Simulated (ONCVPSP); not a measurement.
# Changing the settings of an ONCV potential for Au, part 2 of 3

Aim: generate and test one potential in full, then change one design choice at a time and see what happens to hardness, ghosts and transferability.

ONCVPSP 4.0.1; first potential PBE, fully relativistic. Earlier steps stand in the parts before.

### Step 5. Variant: d: qcut 8.4 → 6.8 1/bohr

Contents of Au.dat:

```
# ATOM AND REFERENCE CONFIGURATION
# atsym  z   nc   nv     iexc    psfile
  Au 79.00    9    4        4      upf
#
#   n    l    f
    1    0    2.00
    2    0    2.00
    2    1    6.00
    3    0    2.00
    3    1    6.00
    3    2   10.00
    4    0    2.00
    4    1    6.00
    4    2   10.00
    4    3   14.00
    5    0    2.00
    5    1    6.00
    5    2   10.00
#
# PSEUDOPOTENTIAL AND OPTIMIZATION
# lmax
    3
#
#   l,   rc,      ep,       ncon, nbas, qcut
    0    1.00    0.00    3    8    5.70
    1    1.20    0.00    4    8    5.80
    2    1.35    0.00    4    8    6.80
    3    0.65    0.00    4    8   27.00
#
# LOCAL POTENTIAL
# lloc, lpopt,  rc(5),   dvloc0
    3    5    0.65    0.00
#
# VANDERBILT-KLEINMAN-BYLANDER PROJECTORs
# l, nproj, debl
    0    1    1.00
    1    1    1.50
    2    2    3.00
    3    0    1.30
#
# MODEL CORE CHARGE
# icmod, fcfact, rcfact
    3    1.75    1.70
#
# LOG DERIVATIVE ANALYSIS
# epsh1, epsh2, depsh
   -6.00    5.00    0.04
#
# OUTPUT GRID
# rlmax, drl
    6.00    0.01
#
# TEST CONFIGURATIONS
# ncnf
    4
# nvcnf
#   n    l    f
    5
    4    3   14.00
    5    0    2.00
    5    1    6.00
    5    2   10.00
    6    0    1.00
#
    4
    4    3   14.00
    5    0    2.00
    5    1    6.00
    5    2    9.00
#
    4
    4    3   14.00
    5    0    2.00
    5    1    6.00
    5    2    8.00
#
    5
    4    3   14.00
    5    0    2.00
    5    1    6.00
    5    2   10.00
    6    0    0.50
#
```

Run with:

```
$ oncvpspr.x < Au.dat > Au.out
```

What the program wrote to Au.out (without the consistency checks and plot data):

```text
ONCVPSP  (Optimized Norm-Conservinng Vanderbilt PSeudopotential)
relativistic version 4.0.1

[... all-electron levels as in step 2 ...]

Begin loop to  construct optimized pseudo wave functions
and semi-local pseudopoentials for all angular momenta

Calculating optimized projector #   1

 for l=   0

    Fraction of norm inside rc  0.630600
    Optimizing pswf for qcut=   5.71 a_B^-1,  ecut=  16.28 Ha
    Residual kinetic energy error=  7.78D-02 Ha

    Energy error per electron        Cutoff
         Ha          eV             Ha
         0.01000     0.27211      118.21
         0.00100     0.02721      246.22

Calculating optimized projector #   1

 for l=   1

    Fraction of norm inside rc  0.644652
    Optimizing pswf for qcut=   5.81 a_B^-1,  ecut=  16.89 Ha
    Residual kinetic energy error=  2.10D-02 Ha

    Energy error per electron        Cutoff
         Ha          eV             Ha
         0.01000     0.27211       36.72
         0.00100     0.02721      129.14
         0.00010     0.00272      150.69
         0.00001     0.00027      206.87

Calculating optimized projector #   1

 for l=   1

    Fraction of norm inside rc  0.748294
    Optimizing pswf for qcut=   5.81 a_B^-1,  ecut=  16.89 Ha
    Residual kinetic energy error=  1.04D-02 Ha

    Energy error per electron        Cutoff
         Ha          eV             Ha
         0.01000     0.27211       18.73
         0.00100     0.02721      125.23
         0.00010     0.00272      148.98
         0.00001     0.00027      202.36

   Wellstate for l =  2  n =  7 kap= -3
     eigenvalue =   2.4586
     asymptotic potential =   2.9586
     half-point radius =  3.2079

Calculating optimized projector #   1

 for l=   2

    Fraction of norm inside rc  0.414319
    Optimizing pswf for qcut=   6.79 a_B^-1,  ecut=  23.08 Ha
    Residual kinetic energy error=  9.30D-05 Ha

    Energy error per electron        Cutoff
         Ha          eV             Ha
         0.01000     0.27211       15.24
         0.00100     0.02721       19.25
         0.00010     0.00272       23.47
         0.00001     0.00027       76.43

Calculating optimized projector #   2

 for l=   2

    Fraction of norm inside rc  0.069693
    Optimizing pswf for qcut=   6.79 a_B^-1,  ecut=  23.08 Ha
    Residual kinetic energy error=  1.31D-04 Ha

    Energy error per electron        Cutoff
         Ha          eV             Ha
         0.01000     0.27211       15.35
         0.00100     0.02721       19.78
         0.00010     0.00272       23.62
         0.00001     0.00027       45.67

   Wellstate for l =  2  n =  7 kap=  2
     eigenvalue =   2.4010

Calculating optimized projector #   1

 for l=   2

    Fraction of norm inside rc  0.453912
    Optimizing pswf for qcut=   6.79 a_B^-1,  ecut=  23.08 Ha
    Residual kinetic energy error=  1.92D-04 Ha

    Energy error per electron        Cutoff
         Ha          eV             Ha
         0.01000     0.27211       16.19
         0.00100     0.02721       20.42
         0.00010     0.00272       24.37
         0.00001     0.00027       52.65

Calculating optimized projector #   2

 for l=   2

    Fraction of norm inside rc  0.068987
    Optimizing pswf for qcut=   6.79 a_B^-1,  ecut=  23.08 Ha
    Residual kinetic energy error=  2.64D-04 Ha

    Energy error per electron        Cutoff
         Ha          eV             Ha
         0.01000     0.27211       16.12
         0.00100     0.02721       20.84
         0.00010     0.00272       24.74
         0.00001     0.00027       39.32

Calculating optimized projector #   1

 for l=   3

    Fraction of norm inside rc  0.786733
    Optimizing pswf for qcut=  26.97 a_B^-1,  ecut= 363.76 Ha
    Residual kinetic energy error=  1.01D-05 Ha

    Energy error per electron        Cutoff
         Ha          eV             Ha
         0.01000     0.27211      277.93
         0.00100     0.02721      312.00
         0.00010     0.00272      338.20
         0.00001     0.00027      364.81

Calculating optimized projector #   1

 for l=   3

    Fraction of norm inside rc  0.795700
    Optimizing pswf for qcut=  26.97 a_B^-1,  ecut= 363.76 Ha
    Residual kinetic energy error=  1.08D-05 Ha

    Energy error per electron        Cutoff
         Ha          eV             Ha
         0.01000     0.27211      278.86
         0.00100     0.02721      313.03
         0.00010     0.00272      339.11
         0.00001     0.00027      368.29

Construct Vanderbilt / Kleinmman-Bylander projectors

B matrix Hermiticity error, ll=  2  kap= -3
   1   2   -3.6873D-04

  Orthonormal projector coefficients  2.4867E+01  1.3657E+00

B matrix Hermiticity error, ll=  2  kap=  2
   1   2   -3.9386D-04

  Orthonormal projector coefficients  2.6097E+01  1.4136E+00

 Orthonormal scalar projector coefficients, l =  1
  3.3513E+01  7.0755E-02

 Orthonormal spin-orbit projector coefficients, l =  1
 -4.0459E+00  1.1722E+00

 Orthonormal scalar projector coefficients, l =  2
  2.5350E+01  1.3880E+00  5.9404E-03  1.8872E-04

 Orthonormal spin-orbit projector coefficients, l =  2
 -7.1955E-01  1.7093E-01  4.0897E-02 -3.4853E-03

 Orthonormal scalar projector coefficients, l =  3

 Orthonormal spin-orbit projector coefficients, l =  3

Model core correction analysis
  based on d2Exc/dn_idn_j

d2excae - all-electron derivatives

   -2.663953D-02   -9.152605D-03   -6.309982D-03   -2.470309D-03
   -9.152567D-03   -2.290974D-02   -1.936533D-02   -9.595253D-03
   -6.309968D-03   -1.936537D-02   -1.839165D-02   -1.150963D-02
   -2.470309D-03   -9.595288D-03   -1.150964D-02   -1.281366D-02

d2excps - pseudofunction derivatives with no core correction

   -5.834757D-02   -1.693261D-02   -1.086905D-02   -3.179791D-03
   -1.693263D-02   -2.951327D-02   -2.569952D-02   -1.356117D-02
   -1.086908D-02   -2.569965D-02   -2.461829D-02   -1.600602D-02
   -3.179801D-03   -1.356130D-02   -1.600605D-02   -1.796617D-02

rms 2nd derivative error    9.454163E-03

rmatch, rhocmatch    0.5906   69.4155

Teter function model core charge with specified parameters

d2excps - pseudofunction derivatives with core correction

   -4.735714D-02   -1.314419D-02   -8.537267D-03   -2.598568D-03
   -1.314419D-02   -2.458769D-02   -2.203879D-02   -1.226367D-02
   -8.537262D-03   -2.203881D-02   -2.190170D-02   -1.504014D-02
   -2.598563D-03   -1.226370D-02   -1.504014D-02   -1.762276D-02

rms 2nd derivative error    5.930681E-03

Pseudoatom total energy -573.710539

Diagnostic tests using Vanderbilt-Kleinman-Bylander pseudopotentials
  relativistic with J = L +/- 1/2 projectors

   l  kap   rcore       rmatch      e in        delta e    norm test   slope test

   0  -1   1.0057738   1.0363113  -4.2851249   0.0009086   1.0000467   1.0005562

   1  -2   1.2034824   1.2400227  -2.3483948  -0.0000523   0.9999918   1.0000450
   1   1   1.2034824   1.2400227  -2.9525462  -0.0000156   0.9999961   1.0000033

   2  -3   1.3564361   1.3976205  -0.5413631  -0.0000076   1.0001133   1.0002090
   2   2   1.3564361   1.3976205  -0.5989594   0.0000373   1.0001350   1.0001002
   2  -3   1.3564361   1.3976205   2.4586369   0.0000192   1.0004870   1.0004870
   2   2   1.3564361   1.3976205   2.4406360   0.0000236   1.0004926   1.0004926

   3  -4   0.6538012   0.6736520  -3.2213013  -0.0594013   1.0051055   0.9938695
   3   3   0.6538012   0.6736520  -3.3613399   0.0806373   0.9931360   1.0080131

Diagnostic tests using Vanderbilt-Kleinman-Bylander pseudopotentials
  relativistic with scalar and spin-orbit non-local projectors

   l  kap   rcore       rmatch      e in        delta e    norm test   slope test

   0  -1   1.0057738   1.0363113  -4.2851249   0.0009086   1.0000467   1.0005562

   1  -2   1.2034824   1.2400227  -2.3483948  -0.0000523   0.9999918   1.0000450
   1   1   1.2034824   1.2400227  -2.9525462  -0.0000156   0.9999961   1.0000033

   2  -3   1.3564361   1.3976205  -0.5413631  -0.0003549   0.9999605   0.9982315
   2   2   1.3564361   1.3976205  -0.5989594  -0.0003223   1.0000080   0.9986380
   2  -3   1.3564361   1.3976205   2.4586369  -0.0001587   1.0003885   1.0003885
   2   2   1.3564361   1.3976205   2.4406360  -0.0000963   1.0004055   1.0004055

   3  -4   0.6538012   0.6736520  -3.2213013  -0.0594013   1.0051055   0.9938695
   3   3   0.6538012   0.6736520  -3.3613399   0.0806373   0.9931360   1.0080131

Ghost test for J = L + 1/2

 Testing for bound ghosts
   n   l    E NL Schr. Eq   E Basis Diag.   E Cutoff

       0                      -68.245090    185.80  WARNING - GHOST(-)
       0                       -9.155022    185.80  WARNING - GHOST(-)
   1   0       -4.284216       -4.282831    185.80

       1                      -43.511996    153.84  WARNING - GHOST(-)
   2   1       -2.348447       -2.347113    153.84

       2                      -12.179039    186.84  WARNING - GHOST(-)
   3   2       -0.541371       -0.529816    186.84

 Testing for highly-localized positive-energy ghosts
       l    <radius>/rc     E Basis Diag.   E Cutoff

Ghost test for J = L - 1/2

 Testing for bound ghosts
   n   l    E NL Schr. Eq   E Basis Diag.   E Cutoff

       0                      -68.245090    185.80  WARNING - GHOST(-)
       0                       -9.155022    185.80  WARNING - GHOST(-)
   1   0       -4.284216       -4.282831    185.80

       1                      -39.174553    153.84  WARNING - GHOST(-)
   2   1       -2.952562       -2.950888    153.84

       2                      -10.792778    186.84  WARNING - GHOST(-)
   3   2       -0.598922       -0.590190    186.84

 Testing for highly-localized positive-energy ghosts
       l    <radius>/rc     E Basis Diag.   E Cutoff

Test configuration 0

   n   l kap    f        eae           eps        diff
   1   0  -1  2.0000-2964.38469095
   2   0  -1  2.0000 -522.85229136
   2   1  -2  4.0000 -433.84411468
   2   1   1  2.0000 -501.31290544
   3   0  -1  2.0000 -123.62900212
   3   1  -2  4.0000  -99.07467948
   3   1   1  2.0000 -113.96331933
   3   2  -3  6.0000  -79.86456781
   3   2   2  4.0000  -83.06369816
   4   0  -1  2.0000  -27.07572728
   4   1  -2  4.0000  -19.38567856
   4   1   1  2.0000  -22.95589097
   4   2  -3  6.0000  -11.99047607
   4   2   2  4.0000  -12.65521945
   4   3  -4  8.0000   -3.22130129   -3.28070257   -5.94E-02
   4   3   3  6.0000   -3.36133989   -3.28070256    8.06E-02
   5   0  -1  2.0000   -4.28512488   -4.28421628    9.09E-04
   5   1  -2  4.0000   -2.34839483   -2.34844717   -5.23E-05
   5   1   1  2.0000   -2.95254619   -2.95256176   -1.56E-05
   5   2  -3  6.0000   -0.54136310   -0.54137067   -7.57E-06
   5   2   2  4.0000   -0.59895937   -0.59892207    3.73E-05

    Total energies and differences
      AE_ref= -1.90477500E+04  AE_tst= -1.90477500E+04  dif=  0.00E+00
      PS_ref= -5.73710539E+02  PS_tst= -5.73710539E+02  dif=  2.27E-13
      PSP excitation error= -2.27E-13

Test configuration 1

   n   l kap    f        eae           eps        diff
   1   0  -1  2.0000-2964.07192164
   2   0  -1  2.0000 -522.54295263
   2   1  -2  4.0000 -433.53477167
   2   1   1  2.0000 -501.00330787
   3   0  -1  2.0000 -123.31907158
   3   1  -2  4.0000  -98.76473052
   3   1   1  2.0000 -113.65341220
   3   2  -3  6.0000  -79.55489079
   3   2   2  4.0000  -82.75405189
   4   0  -1  2.0000  -26.76530042
   4   1  -2  4.0000  -19.07527050
   4   1   1  2.0000  -22.64548187
   4   2  -3  6.0000  -11.68016999
   4   2   2  4.0000  -12.34490780
   4   3  -4  8.0000   -2.91090244   -2.96877828   -5.79E-02
   4   3   3  6.0000   -3.05095257   -2.96877828    8.22E-02
   5   0  -1  2.0000   -3.97293213   -3.97266041    2.72E-04
   5   1  -2  4.0000   -2.03394354   -2.03502826   -1.08E-03
   5   1   1  2.0000   -2.63931281   -2.64016788   -8.55E-04
   5   2  -3  6.0000   -0.23194165   -0.23301427   -1.07E-03
   5   2   2  4.0000   -0.28800108   -0.28904799   -1.05E-03
   6   0  -1  1.0000   -0.21242750   -0.20993068    2.50E-03

    Total energies and differences
      AE_ref= -1.90477500E+04  AE_tst= -1.90480965E+04  dif= -3.46E-01
      PS_ref= -5.73710539E+02  PS_tst= -5.74053850E+02  dif= -3.43E-01
      PSP excitation error= -3.13E-03

Test configuration 2

   n   l kap    f        eae           eps        diff
   1   0  -1  2.0000-2964.87154194
   2   0  -1  2.0000 -523.34058789
   2   1  -2  4.0000 -434.33240130
   2   1   1  2.0000 -501.80110342
   3   0  -1  2.0000 -124.11629011
   3   1  -2  4.0000  -99.56193806
   3   1   1  2.0000 -114.45065701
   3   2  -3  6.0000  -80.35206616
   3   2   2  4.0000  -83.55123566
   4   0  -1  2.0000  -27.56238249
   4   1  -2  4.0000  -19.87228725
   4   1   1  2.0000  -23.44255053
   4   2  -3  6.0000  -12.47709332
   4   2   2  4.0000  -13.14185544
   4   3  -4  8.0000   -3.70756358   -3.76426749   -5.67E-02
   4   3   3  6.0000   -3.84764234   -3.76426748    8.34E-02
   5   0  -1  2.0000   -4.76669735   -4.76520412    1.49E-03
   5   1  -2  4.0000   -2.82194319   -2.82177757    1.66E-04
   5   1   1  2.0000   -3.43087604   -3.43049261    3.83E-04
   5   2  -3  5.4000   -0.97962482   -0.97964162   -1.68E-05
   5   2   2  3.6000   -1.04230914   -1.04226487    4.43E-05

    Total energies and differences
      AE_ref= -1.90477500E+04  AE_tst= -1.90469699E+04  dif=  7.80E-01
      PS_ref= -5.73710539E+02  PS_tst= -5.72930410E+02  dif=  7.80E-01
      PSP excitation error=  8.28E-06

Test configuration 3

   n   l kap    f        eae           eps        diff
   1   0  -1  2.0000-2965.42143620
   2   0  -1  2.0000 -523.89243536
   2   1  -2  4.0000 -434.88426766
   2   1   1  2.0000 -502.35289535
   3   0  -1  2.0000 -124.66571070
   3   1  -2  4.0000 -100.11129105
   3   1   1  2.0000 -115.00021169
   3   2  -3  6.0000  -80.90190979
   3   2   2  4.0000  -84.10117028
   4   0  -1  2.0000  -28.11011913
   4   1  -2  4.0000  -20.41984734
   4   1   1  2.0000  -23.99028785
   4   2  -3  6.0000  -13.02458799
   4   2   2  4.0000  -13.68941773
   4   3  -4  8.0000   -4.25426739   -4.30643215   -5.22E-02
   4   3   3  6.0000   -4.39443478   -4.30643214    8.80E-02
   5   0  -1  2.0000   -5.30413928   -5.30177734    2.36E-03
   5   1  -2  4.0000   -3.34745534   -3.34698747    4.68E-04
   5   1   1  2.0000   -3.96339807   -3.96244602    9.52E-04
   5   2  -3  4.8000   -1.46516294   -1.46516714   -4.21E-06
   5   2   2  3.2000   -1.53313156   -1.53305194    7.96E-05

    Total energies and differences
      AE_ref= -1.90477500E+04  AE_tst= -1.90457249E+04  dif=  2.03E+00
      PS_ref= -5.73710539E+02  PS_tst= -5.71685442E+02  dif=  2.03E+00
      PSP excitation error=  2.39E-05

Test configuration 4

   n   l kap    f        eae           eps        diff
   1   0  -1  2.0000-2964.22231690
   2   0  -1  2.0000 -522.69177578
   2   1  -2  4.0000 -433.68359662
   2   1   1  2.0000 -501.15224848
   3   0  -1  2.0000 -123.46819732
   3   1  -2  4.0000  -98.91386561
   3   1   1  2.0000 -113.80252534
   3   2  -3  6.0000  -79.70389601
   3   2   2  4.0000  -82.90304190
   4   0  -1  2.0000  -26.91467605
   4   1  -2  4.0000  -19.22464063
   4   1   1  2.0000  -22.79484954
   4   2  -3  6.0000  -11.82949534
   4   2   2  4.0000  -12.49423458
   4   3  -4  8.0000   -3.06028109   -3.11885925   -5.86E-02
   4   3   3  6.0000   -3.20032471   -3.11885925    8.15E-02
   5   0  -1  2.0000   -4.12325177   -4.12265529    5.96E-04
   5   1  -2  4.0000   -2.18545360   -2.18602445   -5.71E-04
   5   1   1  2.0000   -2.79017256   -2.79060611   -4.34E-04
   5   2  -3  6.0000   -0.38147654   -0.38201758   -5.41E-04
   5   2   2  4.0000   -0.43825175   -0.43875716   -5.05E-04
   6   0  -1  0.5000   -0.34508183   -0.34195143    3.13E-03

    Total energies and differences
      AE_ref= -1.90477500E+04  AE_tst= -1.90479575E+04  dif= -2.07E-01
      PS_ref= -5.73710539E+02  PS_tst= -5.73916258E+02  dif= -2.06E-01
      PSP excitation error= -1.72E-03
```

It took 7.3 s on 1 thread, shared host.

Energies count from the reference configuration 4f14 5s2 5p6 5d10; the error is all-electron less pseudo.

```csv
valence configuration,charge,ΔE all-electron (eV),error AE − PS (meV)
4f14 5s2 5p6 5d10 6s1,0,-9.427,-85
4f14 5s2 5p6 5d9,+2,21.229,+0.2
4f14 5s2 5p6 5d8,+3,55.106,+0.7
4f14 5s2 5p6 5d10 6s0.5,+0.5,-5.645,-47
```

With this change the largest test error stays at -85 meV and a bound ghost remains (s, p3/2, d5/2, p1/2, d3/2).

(Continued in part 3 of 3.)
